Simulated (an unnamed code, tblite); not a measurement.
ZnCdO$_{2}$: GFN1-xTB, run from Python

These are simulated results from tblite 0.8.0, not measurements. The cell was built from a prototype and was relaxed with r2SCAN in plane waves (unnamed code). It may be hypothetical. All runs are without spin polarisation.

Space group I4_1/amd (No. 141), tetragonal; conventional cell a = 4.563 Å, c = 8.803 Å, 11.46 Å³ an atom. Cd is surrounded by 6 O at 2.29–2.38 Å; O is surrounded by 3 Zn at 2.03–2.29 Å and 3 Cd at 2.29–2.38 Å; Zn is surrounded by 6 O at 2.03–2.29 Å.

tblite solves periodic systems at the zone centre alone, so the script builds a cluster of 2×2×1 conventional cells (64 atoms), which folds in a coarse mesh of k points.

The script, run.py:

```python
import json
from ase import Atoms
from ase.build import make_supercell
from ase.units import Bohr, GPa, Hartree
from tblite.interface import Calculator

atoms = Atoms(['Cd', 'O', 'Cd', 'O', 'Zn', 'O', 'Zn', 'O'],
              cell=[[-2.281746, 2.281746, 4.401448], [2.281746, -2.281746, 4.401448], [2.281746, 2.281746, -4.401448]],
              scaled_positions=[[0.75, 0.25, 0.5], [0.48019, -0.01981, 0.5], [-0.0, -0.0, 0.0], [0.73019, 0.73019, 0.0], [0.25, 0.75, 0.5], [0.01981, 0.51981, 0.5], [0.5, 0.5, -0.0], [0.26981, 0.26981, 0.0]],
              pbc=True)
cluster = make_supercell(atoms, [[0, 2, 2], [2, 0, 2], [1, 1, 0]])
calc = Calculator('GFN1-xTB', cluster.numbers, cluster.positions / Bohr, lattice=cluster.cell[:] / Bohr, periodic=cluster.pbc)
calc.set('temperature', 0.02 / Hartree)
calc.set('max-iter', 150)
res = calc.singlepoint()
levels = res.get('orbital-energies') * Hartree
nv = round(res.get('orbital-occupations').sum() / 2)
cells = len(cluster) // len(atoms)
out = {'energy_per_cell': res.get('energy') * Hartree / cells, 'homo': levels[nv - 1], 'lumo': levels[nv],
       'stress': (-res.get('virial') * Hartree / cluster.get_volume() / GPa).tolist(), 'charges': res.get('charges')[:len(atoms)].tolist(), 'electrons': 2 * nv / cells}
json.dump(out, open('results.json', 'w'))
for key, value in out.items():
    print(key, value)
```

Command: `python run.py`.

What it printed:

```
------------------------------------------------------------
  cycle        total energy    energy error   density error
------------------------------------------------------------
      1     -122.8650683574  -1.2246707E+02   1.2364534E+00
      2     -62.83464225012   6.0030426E+01   1.6200321E+00
      3     -171.8370906604  -1.0900245E+02   3.6633809E-01
      4     -171.8074606834   2.9629977E-02   2.4727308E-01
      5     -173.8823036612  -2.0748430E+00   7.2873542E-02
      6     -174.0139269062  -1.3162324E-01   4.7583933E-02
      7     -174.0239753592  -1.0048453E-02   4.4462668E-02
      8     -174.0227375613   1.2377979E-03   4.5190528E-02
      9     -174.0214265415   1.3110198E-03   4.6113321E-02
     10     -174.0221403744  -7.1383291E-04   4.5508120E-02
     11     -174.0321861936  -1.0045819E-02   3.7764693E-02
     12     -174.0345408890  -2.3546953E-03   3.6193222E-02
     13     -174.0511242158  -1.6583327E-02   1.8169589E-02
     14     -174.0554717622  -4.3475464E-03   6.1387722E-03
     15     -174.0560956106  -6.2384837E-04   4.0929499E-03
     16     -174.0561780230  -8.2412445E-05   3.9224659E-03
     17     -174.0564442988  -2.6627575E-04   2.2997956E-03
     18     -174.0565444939  -1.0019518E-04   1.1320873E-03
     19     -174.0565743775  -2.9883604E-05   3.8703658E-04
     20     -174.0565759341  -1.5565995E-06   3.5234833E-04
     21     -174.0565782405  -2.3063558E-06   1.9335957E-04
     22     -174.0565790649  -8.2438615E-07   6.8089834E-05
     23     -174.0565790699  -5.0072799E-09   6.8092286E-05
     24     -174.0565791707  -1.0085185E-07   3.9585813E-05
     25     -174.0565791979  -2.7178856E-08   2.6177266E-05
     26     -174.0565791904   7.5043260E-09   2.9977604E-05
     27     -174.0565792098  -1.9349471E-08   1.4174888E-05
------------------------------------------------------------

energy_per_cell -592.040095869732
homo -16.393046244828643
lumo -16.393040866131603
stress [[21.36963739937165, -3.484964985369041e-08, -2.3899323036953726e-05], [-3.484964964773059e-08, 21.36973890876503, 3.820397863895733e-06], [-2.3899323036845943e-05, 3.820397863836861e-06, 27.853831008170694]]
charges [-0.0057107099805846495, -0.39046839486995677, -0.005644531626448845, -0.39050660300676787, 0.786647647287261, -0.3904519420994568, 0.786642224707067, -0.39047012722708296]
electrons 32.0
```

The cycle table is in hartree for the whole cluster, and the lines after it are in eV (the energy for one cell). The printed stress is in GPa and positive in compression, and the pressure is its mean diagonal.

GFN1-xTB gives no gap at the points read. On the same cell, plane-wave PBE (unnamed code, 8×8×8 k points and the special points) gives no gap (an overlap of 0.02 eV at the points read) and r2SCAN a gap of 0.52 eV; on shared hosts these took about 19 and 49 core-seconds on the 8-atom cell. Semilocal gaps usually lie below measured ones.

The same script was run on cells scaled at fixed shape and fractional coordinates:

```
volume (Å³/atom)  energy (meV/atom)  pressure (GPa, positive in compression)  gap (eV)
           10.08              285.2                                    44.81      0.00
           10.77              120.0                                    32.79      0.00
           11.46                0.0                                    23.53      0.00
           12.15              -84.8                                    16.31      0.00
           12.83             -142.1                                    10.62      0.00
```

The minimum lies beyond the largest of these volumes.

xTB was fitted mostly to molecules, and a small cluster samples few k points, so gaps, pressures and kinks along a curve can be far from a solid's.

Spin-orbit coupling is left out.
